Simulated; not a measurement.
# InP3: one candidate structure, part 4 of 4

Aim: relax InP3 from this start, AlF3 type (R-3c, No. 167), and see where it ends.

DFT PBE, scalar-relativistic, plane waves, PAW. The steps go on from the part before.

## Step 5: The relaxation

The input, input.yaml:

```yaml
crystal:
  lattice:
    - [2.5927956356, 1.4969512582, 7.8983260815]
    - [-2.5927956356, 1.4969512582, 7.8983260815]
    - [0.0, -2.9939025163, 7.8983260815]
  atoms:
    - { symbol: In, position: [0.5, 0.5, 0.5] }
    - { symbol: In, position: [0.0, 0.0, 0.0] }
    - { symbol: P, position: [0.9941303858, 0.5058696142, 0.75] }
    - { symbol: P, position: [0.75, 0.9941303858, 0.5058696142] }
    - { symbol: P, position: [0.5058696142, 0.75, 0.9941303858] }
    - { symbol: P, position: [0.0058696142, 0.4941303858, 0.25] }
    - { symbol: P, position: [0.25, 0.0058696142, 0.4941303858] }
    - { symbol: P, position: [0.4941303858, 0.25, 0.0058696142] }
basis:
  ecutwfc: 420
kpoints:
  mp_grid: { grid: [12, 12, 12] }
hamiltonian:
  xc: pbe
scf:
  occupations: { method: gaussian, width: 0.1 }
output:
  forces: true
  stress: true
  eigenvalues: true
  write_density: true
  write_potential: true
  elf: true
  volumetric_format: npy
relax:
  adjacent_minimum: "off"
  f_tol: 0.01
  max_steps: 80
  cell: { stress_tol: 0.05 }
```

On the command line:

```sh
$ dft run input.yaml --threads 1 --pin off --max-ram 2560MiB --backend cpu --events-out ev --progress --plain --runs-dir out
```

The log of the run:

```text
Warning: RAYON_NUM_THREADS=1 ignored (pool sized by the plan → 1); use --threads N
basis.fft_grid_basis auto: the FFT boxes are laid along the combinations [[1, -1, 0], [0, 1, 0], [0, -1, 1]] of the cell's own vectors, 5.186, 8.447 and 5.186 Å long. The dense box has 36×60×36 points. Along the cell's own vectors, as sized, it would have 60×60×60, 2.78 times as many. Of the 12 symmetry operations that the crystal satisfies within crystal.symmetry.tolerance (time reversal apart; of a slab, those that keep its plane) the dense box along the cell's own vectors carries 12, and the one as laid loses 8 of those. basis.fft_grid_basis: typed keeps the cell's own vectors: state it where this run's energies or levels are differenced outside the engine with another run's, or held beside a run that keeps those vectors. Those combinations have planes normal to reciprocal vector 3, as the cell's own vectors have. Each planar average written beside output.write_density, output.write_potential has a row for each plane of the box: 36. The volumetric files lie along those combinations, not along the cell's own vectors: a cube or XSF file states them, and fields.json those of NumPy files.
Engine: dft, x86_64-unknown-linux-gnu
Pseudopotentials: kind: paw
Pseudopotential: In, paw, valence charge 13, recommended cutoff 420 eV (normal), In.paw
Pseudopotential: P, paw, valence charge 5, recommended cutoff 420 eV (normal), P.paw
Functional definition: PBE
  parameter kappa = 0.804
  parameter beta = 0.06672455060314922
  exchange = pbe_x(kappa = kappa, mu = beta*pi^2/3)
  correlation = pbe_c(beta = beta)
Crystal: 8 atoms, lattice volume = 183.934 Å³
Basis set: ecut = 420 eV, 3627 PW (Γ), FFT grids on a1−a2, a2, −a2+a3, exchange–correlation on 72×120×72 points (8 copies of the dense FFT grid, shifted against one another)
Bands: 36, of which v1, the nominal top of the filled ones, is band 28 counted from 1 (27 counted from 0)
Symmetry: 12 space group operations
Space group: R-3c (ITA 167), of the structure as read, at distance tolerance 5.7e-5 Å
k-points: 189 of 1728
Non-local potential: In, projectors of the file, l = 0: 2, l = 1: 2, l = 2: 2, l = 3: 2
Non-local potential: P, projectors of the file, l = 0: 2, l = 1: 2, l = 2: 2
PAW form: soft (Blöchl's): semilocal exchange-correlation on the pseudo side does not see the compensation charge
PAW one-centre angular grid: In, 590 points (default); XC on 64 Gauss nodes
PAW one-centre angular grid: P, 110 points (default); XC on 64 Gauss nodes
Initial density: superposition of atomic densities (neutral atoms: chi_scale 0, normalization atom), corrected by the library's trained network
Initial wavefunctions: pseudopotential atomic-orbital guess
Functional: x = pbe(κ = 0.804, μ = 0.2195149727645171), c = pbe(β = 0.06672455060314922)
SCF iter   1: F=—  HF=-15728.139938 eV  |F-HF|=—  |Δ(HF+E_count)|=         —  Δρ=2.43e-3  dr2=8.44e-3  ethr=1.77e-3  ⟨swp⟩=9.2  Hψ=37122  notcnv=0
preconditioner: auto → Kerker (q_TF=auto, 2.238 Å⁻¹)  [metal: Δε(μ)=0.006 eV  Ē_g=11.214 eV  σ=0.100 eV  W_gap=0.04  n_scr=28 (ndim 8)  ℏωp=20.5 eV  f_vac=0.006  D(μ)=2.18/eV (n_scr^D=8)]
SCF iter   2: F=—  HF=-15728.141886 eV  |F-HF|=—  |Δ(HF+E_count)|=   1.95e-3  Δρ=1.49e-3  dr2=3.42e-3  ethr=1.51e-5  ⟨swp⟩=2.5  Hψ=13718  notcnv=0  defer=15
SCF iter   3: F=—  HF=-15728.142413 eV  |F-HF|=—  |Δ(HF+E_count)|=   5.27e-4  Δρ=3.40e-4  dr2=3.45e-4  ethr=6.12e-6  ⟨swp⟩=2.0  Hψ=9793  notcnv=0  defer=15
SCF iter   4: F=—  HF=-15728.142411 eV  |F-HF|=—  |Δ(HF+E_count)|=   1.97e-6  Δρ=1.76e-4  dr2=9.84e-5  ethr=6.17e-7  ⟨swp⟩=2.0  Hψ=8253  notcnv=0  defer=15
SCF iter   5: F=—  HF=-15728.142410 eV  |F-HF|=—  |Δ(HF+E_count)|=   6.91e-7  Δρ=4.06e-5  dr2=4.48e-6  ethr=1.76e-7  ⟨swp⟩=2.1  Hψ=9755  notcnv=0  defer=15
SCF iter   6: F=—  HF=-15728.142414 eV  |F-HF|=—  |Δ(HF+E_count)|=   3.88e-6  Δρ=1.87e-5  dr2=9.04e-7  ethr=8.00e-9  ⟨swp⟩=2.1  Hψ=9686  notcnv=0  defer=15
SCF iter   7: F=-15728.142414 eV  HF=-15728.142414 eV  |F-HF|=3.51e-8  |Δ(HF+E_count)|=   3.96e-7  Δρ=3.42e-6  dr2=3.08e-8  ethr=1.79e-10  ⟨swp⟩=16.3  Hψ=61889  notcnv=0
SCF 1 converged in 7 iterations: F = -15728.142414 eV  dr2 = 3.08e-8
relax step   1: F+E_penalty+E_count = -15728.14241450 eV  Δ(F+E_penalty+E_count) = +0.000e0 eV  max|allowed force component| = 4.645e-3 eV/Å  Δτ_max = 0.0000 Å  P = -0.138 GPa  Ω = 183.934 Å³  (7 SCF iters, dr2 threshold 1.00e-7 eV, accepted)
Crystal: 8 atoms, lattice volume = 182.709 Å³
Basis set: ecut = 420 eV, 3585 PW (Γ), FFT grids on a1−a2, a2, −a2+a3, exchange–correlation on 72×120×72 points (8 copies of the dense FFT grid, shifted against one another)
Initial density: handed on by an earlier stage of this run
Initial wavefunctions: those handed on with the density
iter 1 solved again at ethr=5.12e-7 eV; its pass at ethr=3.10e-3 eV (dr2=2.86e-4 eV) is discarded
SCF iter   1: F=—  HF=-15728.143285 eV  |F-HF|=—  |Δ(HF+E_count)|=         —  Δρ=3.79e-4  dr2=2.80e-4  ethr=5.12e-7  ⟨swp⟩=3.2  Hψ=43201  notcnv=0
preconditioner: auto → Kerker (q_TF=auto, 2.240 Å⁻¹)  [metal: Δε(μ)=0.007 eV  Ē_g=11.236 eV  σ=0.100 eV  W_gap=0.04  n_scr=28 (ndim 8)  ℏωp=20.6 eV  f_vac=0.003  D(μ)=2.18/eV (n_scr^D=8)]
SCF iter   2: F=—  HF=-15728.143268 eV  |F-HF|=—  |Δ(HF+E_count)|=   1.69e-5  Δρ=2.40e-4  dr2=1.34e-4  ethr=5.00e-7  ⟨swp⟩=1.2  Hψ=6865  notcnv=0
SCF iter   3: F=—  HF=-15728.143252 eV  |F-HF|=—  |Δ(HF+E_count)|=   1.63e-5  Δρ=4.35e-5  dr2=4.45e-6  ethr=2.39e-7  ⟨swp⟩=2.1  Hψ=9930  notcnv=0
SCF iter   4: F=—  HF=-15728.143255 eV  |F-HF|=—  |Δ(HF+E_count)|=   3.25e-6  Δρ=1.15e-5  dr2=5.17e-7  ethr=7.95e-9  ⟨swp⟩=2.7  Hψ=13027  notcnv=0
SCF iter   5: F=-15728.143255 eV  HF=-15728.143255 eV  |F-HF|=4.92e-8  |Δ(HF+E_count)|=   2.08e-7  Δρ=4.08e-6  dr2=4.98e-8  ethr=2.19e-10  ⟨swp⟩=13.9  Hψ=55020  notcnv=0
SCF 2 converged in 5 iterations: F = -15728.143255 eV  dr2 = 4.98e-8
relax step   2: F+E_penalty+E_count = -15728.14325523 eV  Δ(F+E_penalty+E_count) = -8.407e-4 eV  max|allowed force component| = 5.700e-3 eV/Å  Δτ_max = 0.0063 Å  P = +0.113 GPa  Ω = 182.709 Å³  energy of the carried Pulay correction = +2.255e-4 eV  (5 SCF iters, dr2 threshold 1.23e-7 eV, accepted)
Crystal: 8 atoms, lattice volume = 183.254 Å³
Basis set: ecut = 420 eV, 3597 PW (Γ), FFT grids on a1−a2, a2, −a2+a3, exchange–correlation on 72×120×72 points (8 copies of the dense FFT grid, shifted against one another)
iter 1 solved again at ethr=9.27e-8 eV; its pass at ethr=3.10e-3 eV (dr2=5.19e-5 eV) is discarded
SCF iter   1: F=—  HF=-15728.143479 eV  |F-HF|=—  |Δ(HF+E_count)|=         —  Δρ=1.41e-4  dr2=3.76e-5  ethr=9.27e-8  ⟨swp⟩=4.5  Hψ=41296  notcnv=0
preconditioner: auto → Kerker (q_TF=auto, 2.239 Å⁻¹)  [metal: Δε(μ)=0.006 eV  Ē_g=11.230 eV  σ=0.100 eV  W_gap=0.04  n_scr=28 (ndim 8)  ℏωp=20.5 eV  f_vac=0.003  D(μ)=2.18/eV (n_scr^D=8)]
SCF iter   2: F=—  HF=-15728.143479 eV  |F-HF|=—  |Δ(HF+E_count)|=   8.47e-7  Δρ=8.95e-5  dr2=1.74e-5  ethr=6.71e-8  ⟨swp⟩=1.0  Hψ=6804  notcnv=0
SCF iter   3: F=—  HF=-15728.143478 eV  |F-HF|=—  |Δ(HF+E_count)|=   1.82e-6  Δρ=1.53e-5  dr2=6.52e-7  ethr=3.10e-8  ⟨swp⟩=2.5  Hψ=10206  notcnv=0
SCF iter   4: F=—  HF=-15728.143478 eV  |F-HF|=—  |Δ(HF+E_count)|=   1.89e-7  Δρ=5.43e-6  dr2=9.67e-8  ethr=1.16e-9  ⟨swp⟩=2.8  Hψ=12472  notcnv=0
SCF iter   5: F=-15728.143478 eV  HF=-15728.143478 eV  |F-HF|=9.71e-9  |Δ(HF+E_count)|=   3.20e-8  Δρ=1.84e-6  dr2=1.07e-8  ethr=9.22e-11  ⟨swp⟩=12.8  Hψ=50895  notcnv=0
SCF 3 converged in 5 iterations: F = -15728.143478 eV  dr2 = 1.07e-8
relax step   3: F+E_penalty+E_count = -15728.14347791 eV  Δ(F+E_penalty+E_count) = -2.227e-4 eV  max|allowed force component| = 1.614e-3 eV/Å  Δτ_max = 0.0023 Å  P = +0.002 GPa  Ω = 183.254 Å³  energy of the carried Pulay correction = +1.258e-4 eV  (5 SCF iters, dr2 threshold 5.16e-8 eV, accepted)
Initial wavefunctions: pseudopotential atomic-orbital guess (no wavefunctions were taken with the density)
iter 1 solved again at ethr=1.07e-6 eV; its pass at ethr=3.10e-3 eV (dr2=6.01e-4 eV) is discarded
SCF iter   1: F=—  HF=-15728.143362 eV  |F-HF|=—  |Δ(HF+E_count)|=         —  Δρ=6.55e-6  dr2=2.30e-8  ethr=1.07e-6  ⟨swp⟩=4.0  Hψ=56358  notcnv=0
eigensolver tolerance schedule: the retry pair's looser diagonalisation over-reported the residual by 26146.17 of it (diagonalisation noise at an unbounded share of the residual, at the tolerance the schedule requests for it); recorded, not acted on — ethr = c·dr2/N_el stays at c = 1.0e-1
preconditioner: auto → Kerker (q_TF=auto, 2.239 Å⁻¹)  [metal: Δε(μ)=0.006 eV  Ē_g=11.229 eV  σ=0.100 eV  W_gap=0.04  n_scr=28 (ndim 8)  ℏωp=20.5 eV  f_vac=0.003  D(μ)=2.18/eV (n_scr^D=8)]
SCF iter   2: F=—  HF=-15728.143362 eV  |F-HF|=—  |Δ(HF+E_count)|=   1.42e-7  Δρ=3.53e-6  dr2=9.29e-9  ethr=4.11e-11  ⟨swp⟩=4.8  Hψ=19470  notcnv=0
SCF iter   3: F=—  HF=-15728.143362 eV  |F-HF|=—  |Δ(HF+E_count)|=   1.55e-8  Δρ=8.21e-7  dr2=2.29e-9  ethr=1.66e-11  ⟨swp⟩=2.0  Hψ=12455  notcnv=0
SCF iter   4: F=—  HF=-15728.143362 eV  |F-HF|=—  |Δ(HF+E_count)|=  8.37e-10  Δρ=3.80e-7  dr2=6.24e-10  ethr=4.10e-12  ⟨swp⟩=2.0  Hψ=11284  notcnv=0
SCF iter   5: F=-15728.143362 eV  HF=-15728.143362 eV  |F-HF|=3.27e-11  |Δ(HF+E_count)|=  4.87e-10  Δρ=1.32e-7  dr2=5.45e-11  ethr=1.00e-12  ⟨swp⟩=9.2  Hψ=43959  notcnv=0
SCF 4 converged in 5 iterations: F = -15728.143362 eV  dr2 = 5.45e-11
relax step   4: F+E_penalty+E_count = -15728.14336177 eV  Δ(F+E_penalty+E_count) = +1.161e-4 eV  max|allowed force component| = 1.604e-3 eV/Å  Δτ_max = 0.0000 Å  P = +0.002 GPa  Ω = 183.254 Å³  stress off target by 1.37e-2 GPa  SCF on the basis re-selected at this cell (its energy is not comparable with the rows above)  (5 SCF iters)
basis re-selected at this cell: Δ(F+E_penalty+E_count) = +1.161e-4 eV, ΔP = -0.001 GPa vs the last step (what re-selecting the basis moved, of the pressure what is left beyond the Pulay correction that the steps carried, after the strain that the cell walked since its last selection, with what the two solves' SCF thresholds leave and, on support functions, any second-order correction that the steps lacked; it is no measure of the basis error at this ecutwfc). This SCF's stress stands 1.37e-2 GPa from its target on what of the cell is left free (relax.cell.stress_tol is 5.00e-2 GPa) and its largest allowed force component is 1.60e-3 eV/Å (relax.f_tol is 1.00e-2 eV/Å): within both
SCF converged after 5 iterations
Free energy (F): -15728.143362 eV
Harris-Foulkes:  -15728.143362 eV  (|F-HF|=3.27e-11)
Internal energy: -15728.132476 eV  (E = F + TS)
E sigma→0 (E₀):  -15728.137919 eV
Entropy (-TS):   -0.010886 eV (-1.361 meV/atom)
Fermi energy:    6.763539 eV
--- Per-component energies (eV) ---
  E_band       = -108.737622
  E_kinetic    = 900.599080
  E_local      = -3192.859293  (includes V_loc(G=0)·N_el)
  E_nonlocal   = 937.414956
  E_hartree    = 1227.055756
  E_xc         = -796.043780
  E_vxc        = -558.403564  (∫ρ·V_xc dr)
  E_paw        = -11724.453892  (= ΣΔE_a)
  E_vpaw       = -649.600579  (= ΣTr[D̂ρ^β])
  E_aug_tail   = 0.000071  (compensation charges beyond the density's cutoff)
  E_ewald      = -3079.845373
  E_smearing   = -0.010886  (= −TS)
  E_closure    = -0.000000  (closes the sum)
  Σ components = -15728.143362   (vs F -15728.143362, Δ=0.00e0)
--- Forces (eV/Å), atoms counted from 1 ---
  atom   1  In    -0.00000000     0.00000000    -0.00000000
  atom   2  In     0.00000000    -0.00000000     0.00000000
  atom   3  P     -0.00160376     0.00000000     0.00000000
  atom   4  P      0.00080188    -0.00138889     0.00000000
  atom   5  P      0.00080188     0.00138889    -0.00000000
  atom   6  P      0.00160376    -0.00000000     0.00000000
  atom   7  P     -0.00080188     0.00138889    -0.00000000
  atom   8  P     -0.00080188    -0.00138889     0.00000000
  max |Σ_I F_I| component: 9.25e-17 eV/Å
--- Stress (GPa, compression-positive) ---
       -0.004368      -0.000000       0.000000
       -0.000000      -0.004368       0.000000
        0.000000       0.000000       0.013666
  P = ⅓ Tr σ = 0.0016 GPa (0.016 kbar)
--- Band table (eV; the first three rows and the last of 189) ---
  k-point 0: bands = ["-7.7320", "-7.7249", "-7.7249", "-7.6872", "-7.6872", "-7.6285", "-7.5997", "-7.5997", "-7.5924", "-7.5924", "-7.3787", "-7.1975", "-1.2381", "-1.2381", "-1.0573", "-1.0573", "-0.1243", "-0.0251", "1.0229", "2.7755", "2.7755", "3.0976", "3.5260", "3.5260", "5.0303", "6.1503", "6.5874", "6.5874", "6.6783", "7.0066", "7.0066", "9.4455", "9.8154", "9.8154", "10.7989", "11.2776"]
  k-point 1: bands = ["-7.7396", "-7.7273", "-7.7208", "-7.6940", "-7.6881", "-7.6287", "-7.5997", "-7.5995", "-7.5926", "-7.5923", "-7.3622", "-7.1530", "-1.4968", "-1.3223", "-1.2269", "-1.1006", "-0.0819", "0.2528", "1.2174", "2.7278", "2.8932", "2.9989", "3.5709", "3.6251", "5.2315", "6.1057", "6.3516", "6.4806", "6.8871", "7.0149", "7.0152", "9.2781", "9.7958", "10.2102", "10.9586", "11.5309"]
  k-point 2: bands = ["-7.7781", "-7.7313", "-7.7076", "-7.6999", "-7.6825", "-7.6290", "-7.5992", "-7.5991", "-7.5929", "-7.5921", "-7.3060", "-7.0458", "-1.9577", "-1.7693", "-1.3462", "-1.2196", "0.0577", "0.7419", "1.5361", "2.7513", "2.8643", "3.2247", "3.6300", "3.9017", "5.4489", "5.6125", "6.3841", "6.5429", "6.9544", "7.1176", "7.1855", "9.2604", "9.7013", "10.8053", "11.1937", "11.3873"]
  k-point 188: bands = ["-7.7054", "-7.7054", "-7.7054", "-7.7054", "-7.6685", "-7.6685", "-7.5969", "-7.5969", "-7.5969", "-7.5969", "-7.3058", "-7.3058", "-1.1532", "-1.1532", "-1.1532", "-1.1532", "-0.0820", "-0.0820", "1.9099", "1.9099", "3.1566", "3.1566", "3.1566", "3.1566", "5.4424", "5.4424", "6.6670", "6.6670", "6.6670", "6.6670", "8.0541", "8.0541", "11.3279", "11.3279", "11.3279", "11.3279"]
--- Relaxed structure (3 steps of the walk, 3 accepted, 1 SCFs on fresh bases) ---
  F+E_penalty+E_count = -15728.14336177 eV   max|allowed force component| = 1.604e-3 eV/Å   (the final SCF, on the basis selected at the relaxed cell)
  cell:  # Å, volume = 183.2540 Å³
    - [2.584465273694437, 1.4921417214954353, 7.919933561891854]
    - [-2.584465273694437, 1.4921417214954353, 7.919933561891854]
    - [0.0, -2.9842834429407348, 7.919933561901301]
  atoms:
    - { symbol: In, position: [0.5000000000000001, 0.5000000000000001, 0.49999999999999994] }
    - { symbol: In, position: [-5.2269939712905856e-20, 5.2269939712922395e-20, 8.268894404098266e-33] }
    - { symbol: P, position: [0.994902203088724, 0.5050977969112759, 0.75] }
    - { symbol: P, position: [0.75, 0.994902203088724, 0.505097796911276] }
    - { symbol: P, position: [0.5050977969112759, 0.75, 0.9949022030887238] }
    - { symbol: P, position: [0.005097796911276042, 0.494902203088724, 0.24999999999999997] }
    - { symbol: P, position: [0.24999999999999994, 0.005097796911275987, 0.49490220308872385] }
    - { symbol: P, position: [0.494902203088724, 0.25, 0.005097796911276126] }
```

It took 2.2 min on 1 thread of AMD EPYC 9R45 (Zen 5), shared host; peak memory 1.1 GiB.

Step by step:

| step | energy from step 1 (eV/cell) | largest force component (eV/Å) | pressure (GPa) | volume (Å³) |
| --- | --- | --- | --- | --- |
| 1 | 0.0000 | 0.0046 | -0.14 | 183.93 |
| 2 | -0.0008 | 0.0057 | 0.11 | 182.71 |
| 3 | -0.0011 | 0.0016 | 0.00 | 183.25 |
| 4 | -0.0009 | 0.0016 | 0.00 | 183.25 |

Step 1 is the start. Step 4 repeats the geometry before it on a plane-wave basis chosen anew for that cell, so its energy need not be comparable with the rows above.

Lengths and angles in the start's conventional setting:

|  | before | after | change |
| --- | --- | --- | --- |
| a (Å) | 5.186 | 5.169 | -0.3 % |
| b (Å) | 5.186 | 5.169 | -0.3 % |
| c (Å) | 23.695 | 23.760 | +0.3 % |
| volume (Å³/atom) | 22.99 | 22.91 | -0.4 % |
| shortest distance (Å) | 2.193 | 2.193 | 0.0 % |
| space group (0.01 Å) | R-3c | R-3c | same |

The run keeps the 12 symmetry operations of the start, so it could not have lowered the symmetry.

The maps below are laid out on this run's own conventional cell (a, b, c = 5.169, 5.169, 23.760 Å).

Density in a lattice plane of the grid's cell (edges 5.17 and 23.76 Å, at 0.000 of the third edge), which holds In and P.

Ten even steps from '0' (0.01 e/Å³) to '9' (13.03 e/Å³):
```
000000
000000
000000
000000
000000
000000
000000
000000
000000
900000
000000
000000
000000
000000
000000
000000
000000
000000
000000
900000
```
Columns run along the first of these edges and rows up along the second, over one cell in 6 and 20 even steps from the bottom left corner. Atoms in the plane (fractional): In at (0.00, 0.50), In at (0.00, 0.00), P at (0.24, 0.75), P at (0.76, 0.25).

ELF in the same plane.

Ten even steps from '0' (0.00) to '9' (0.93):
```
221894
013887
000240
168202
513438
168202
000240
013887
221894
021012
249812
078831
004200
120286
583431
120286
004200
078831
249812
021012
```
Columns run along the first of these edges and rows up along the second, over one cell in 6 and 20 even steps from the bottom left corner. Atoms in the plane (fractional): In at (0.00, 0.50), In at (0.00, 0.00), P at (0.24, 0.75), P at (0.76, 0.25).

Both are smooth fields of the valence electrons: close to the nuclei they are not physical.

The highest ELF values outside the cores: 0.93 in the shell around P, 0.8 Å from P; 0.93 on the P–In line, 0.9 Å from P; 0.93 beside P, off the lines to its neighbours, 0.9 Å from P.

## Step 6: Results

The summary covers parts 1 to 4. Changes of volume or cell count from the first structure of part 1.

Formation energies count from the elements, computed with the same settings in runs not shown here.

```
                          quantity                                                                        value
               cell (conventional)  a = 5.169 Å, b = 5.169 Å, c = 23.760 Å, α = 90.00°, β = 90.00°, γ = 120.00°
                       space group                                                               R-3c (No. 167)
                            volume                                                                22.91 Å³/atom
                   gap on the mesh                                                                 none (metal)
formation energy from the elements                                                               +0.200 eV/atom
```

The space group stayed R-3c, and from the first guess the volume went from 20.72 to 22.91 Å³/atom. The formation energy of +0.20 eV/atom is positive, so the elements lie lower than this structure; another structure of the compound can lie lower.
